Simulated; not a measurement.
# wB97M-V/6-31G(d) (spherical functions) run of C6H12 (4-methyl-1-pentene)

What is the electronic atomisation energy of C6H12 (4-methyl-1-pentene) at wB97M-V/6-31G* (spherical functions)? 

The calculation is run with an electronic-structure code.

23 further runs of the same task are left out: 23 set aside as unsound or not needed. Runs told in other sessions of the task aren't counted.

## (1) The structure to begin with

C6H12: 18 atoms, total charge 0, spin state singlet. As SMILES, `C=CCC(C)C`. The coordinates come from a PBE0-D4/def2-TZVP relaxation. This is one conformer, not always the lowest.

Some bond lengths: C1–C2 1.326 Å, C2–C3 1.492 Å, C3–C4 1.537 Å, C4–C5 1.522 Å, C4–C6 1.521 Å, C1–H7 1.086 Å, C1–H8 1.084 Å, C2–H9 1.088 Å, C3–H10 1.097 Å, C3–H11 1.095 Å, C4–H12 1.097 Å, C5–H13 1.093 Å, C5–H14 1.094 Å, C5–H15 1.093 Å, C6–H16 1.093 Å, C6–H17 1.093 Å. Some angles: C1–C2–C3 124.9°, C2–C3–C4 114.6°, C3–C4–C5 112.2°, C3–C4–C6 111.5°, C5–C4–C6 111.1°, C1–C2–H9 118.5°, C3–C2–H9 116.6°, C2–C1–H7 121.3°, C2–C1–H8 121.7°, C2–C3–H10 108.9°.

## (2) The energy at wB97M-V/6-31G(d) (spherical functions)

job.yaml reads:

```yaml
crystal:
  periodic: [false, false, false]
  atoms:
    - {symbol: C, position_ang: [-0.598400, 0.083620, 2.505530]}
    - {symbol: C, position_ang: [0.304460, -0.007190, 1.538850]}
    - {symbol: C, position_ang: [0.262040, -0.993910, 0.419860]}
    - {symbol: C, position_ang: [0.104050, -0.372110, -0.976910]}
    - {symbol: C, position_ang: [1.264560, 0.546320, -1.333350]}
    - {symbol: C, position_ang: [-1.228550, 0.346760, -1.120500]}
    - {symbol: H, position_ang: [-1.455280, -0.582660, 2.542650]}
    - {symbol: H, position_ang: [-0.514230, 0.820320, 3.296260]}
    - {symbol: H, position_ang: [1.147120, 0.681370, 1.548820]}
    - {symbol: H, position_ang: [1.189020, -1.581000, 0.429080]}
    - {symbol: H, position_ang: [-0.559950, -1.696410, 0.592100]}
    - {symbol: H, position_ang: [0.114000, -1.209600, -1.685410]}
    - {symbol: H, position_ang: [1.275490, 1.437960, -0.700570]}
    - {symbol: H, position_ang: [2.226990, 0.040120, -1.217930]}
    - {symbol: H, position_ang: [1.186800, 0.884930, -2.369440]}
    - {symbol: H, position_ang: [-1.295770, 1.188000, -0.425420]}
    - {symbol: H, position_ang: [-2.066780, -0.322850, -0.909900]}
    - {symbol: H, position_ang: [-1.355550, 0.736340, -2.133740]}
basis:
  gaussian: {orbitals: 6-31G_st_-spherical.json}
hamiltonian: {xc: {name: wB97M-V}}
accuracy: high
output: {orbitals: {seedname: orbitals}}
```

The basis set 6-31G* is read from a file made from the Basis Set Exchange's data (not shown).

The run is started by

```sh
$ dft run job.yaml --threads 1 --pin off --max-ram 3480MiB --events-out events.jsonl --progress --plain --runs-dir runs
```

Output:

```text
Warning: RAYON_NUM_THREADS=1 ignored (pool sized by the plan → 1); use --threads N
Functional definition: wB97M-V
  name "wB97M-V"
  parameter omega = 0.3/bohr
  parameter cx = 0.15
  parameter cx01 = 1.007
  parameter cx10 = 0.259
  parameter css00 = 0.443
  parameter css04 = -1.437
  parameter css10 = -4.535
  parameter css20 = -3.390
  parameter css43 = 4.278
  parameter cos00 = 1.000
  parameter cos10 = 1.358
  parameter cos20 = 2.924
  parameter cos21 = -8.812
  parameter cos60 = -1.390
  parameter cos61 = 9.142
  parameter b = 6.0
  parameter c = 0.01
  gx(w, u) = 1 - cx + cx01*u + cx10*w
  gss(w, u) = css00 + css04*u^4 + css10*w + css20*w^2 + css43*w^4*u^3
  gos(w, u) = cos00 + cos10*w + (cos20 + cos21*u)*w^2 + (cos60 + cos61*u)*w^6
  exchange = spin_sum(e_x_unif_sr(omega)*gx(b97_w, b97_u_x)) + cx*exact_x_sr(omega) + exact_x_lr(omega)
  correlation = spin_sum(e_c_pw_mod_same_spin*gss(b97_w, b97_u_same))
      + integral(e_c_pw_mod_opposite_spin*gos(b97_w_opposite, b97_u_opposite)) + vv10(b, c)
2832 factors; integrals over basis functions are off by at most 3.2e-9 eV
471 factors; integrals over basis functions are off by at most 1.4e-9 eV
mean field evaluation 1: about -6409.2188 eV, gradient 4.0e1 eV
mean field evaluation 2: about -6411.4959 eV, gradient 2.7e1 eV
mean field evaluation 4: about -6413.2856 eV, gradient 1.3e0 eV
mean field evaluation 8: about -6413.5565 eV, gradient 4.1e-2 eV
mean field evaluation 16: about -6413.5565 eV, gradient 1.1e-5 eV
mean field -6413.55652839 eV, -235.6938551535 hartree, gradient 2.8e-8 eV, S^2 0.000000; 0 other end points of the search recorded, 0 dependent functions left out
reference -6413.55653234 eV, -235.6938552987 hartree; 24, 24 occupied and 84, 84 virtual orbitals, 2832 factors
Total energy: -6413.55653234 eV, -235.6938552987 hartree
```

Run time: 2.4 min. Hardware: 1 thread of Arm Neoverse V2, shared host; peak memory 0.9 GiB.

## (3) The C atom at the same level

job.yaml reads:

```yaml
basis:
  gaussian: {orbitals: 6-31G_st_-spherical.json}
crystal:
  periodic: [false, false, false]
  atoms:
    - {symbol: C, position_ang: [0.000000, 0.000000, 0.000000]}
hamiltonian: {xc: {name: wB97M-V}}
accuracy: high
magnetization: {spin_polarized: true, initial_magnetization: 2}
```

The basis set 6-31G* is read from a file made from the Basis Set Exchange's data (not shown).

Run the same way, it converges to -37.83053 Eh (log not shown).

## (4) The H atom, same level

input.yaml reads:

```yaml
basis:
  gaussian:
    orbitals: "6-31G*"
crystal:
  periodic: [false, false, false]
  atoms:
    - {symbol: H, position_ang: [0.000000, 0.000000, 0.000000]}
hamiltonian:
  xc: {name: wB97M-V}
magnetization:
  spin_polarized: true
  initial_magnetization: 1
accuracy: high
```

The run is started by

```sh
$ dft run input.yaml --threads 1 --pin off --max-ram 3480MiB --events-out events.jsonl --progress --plain --runs-dir runs
```

Output, cut to the lines that bear on the results:

```text
Warning: RAYON_NUM_THREADS=1 ignored (pool sized by the plan → 1); use --threads N
Functional definition: wB97M-V
  name "wB97M-V"
[...]
  gx(w, u) = 1 - cx + cx01*u + cx10*w
  gss(w, u) = css00 + css04*u^4 + css10*w + css20*w^2 + css43*w^4*u^3
  gos(w, u) = cos00 + cos10*w + (cos20 + cos21*u)*w^2 + (cos60 + cos61*u)*w^6
[...]
      + integral(e_c_pw_mod_opposite_spin*gos(b97_w_opposite, b97_u_opposite)) + vv10(b, c)
3 factors; integrals over basis functions are off by at most 5.4e-10 eV
3 factors; integrals over basis functions are off by at most 5.2e-10 eV
[...]
mean field -13.36299245 eV, -0.4910809148 hartree, gradient 3.2e-8 eV, S^2 0.750000; 0 other end points of the search recorded, 0 dependent functions left out
reference -13.36299388 eV, -0.4910809675 hartree; 1, 0 occupied and 1, 2 virtual orbitals, 3 factors
Total energy: -13.36299388 eV, -0.4910809675 hartree
```

It took 0.44 s on 1 thread of Arm Neoverse V2, shared host; peak memory 0.1 GiB.

## (5) Outcome

Level: wB97M-V/6-31G* (spherical functions).

| quantity | value |
| --- | --- |
| molecule: total energy | -235.69386 Eh |
| molecule: HOMO energy | -9.31 eV |
| molecule: LUMO energy | 3.11 eV |
| molecule: HOMO–LUMO gap | 12.43 eV |
| C atom: total energy | -37.83053 Eh |
| C atom: ⟨S²⟩ | 2.001 |
| H atom: total energy | -0.49108 Eh |
| H atom: ⟨S²⟩ | 0.750 |
| electronic atomisation energy | 76.673 eV |

Taking the molecule apart into free atoms costs 76.67 eV (7398 kJ/mol), before zero-point energy and without spin-orbit coupling.
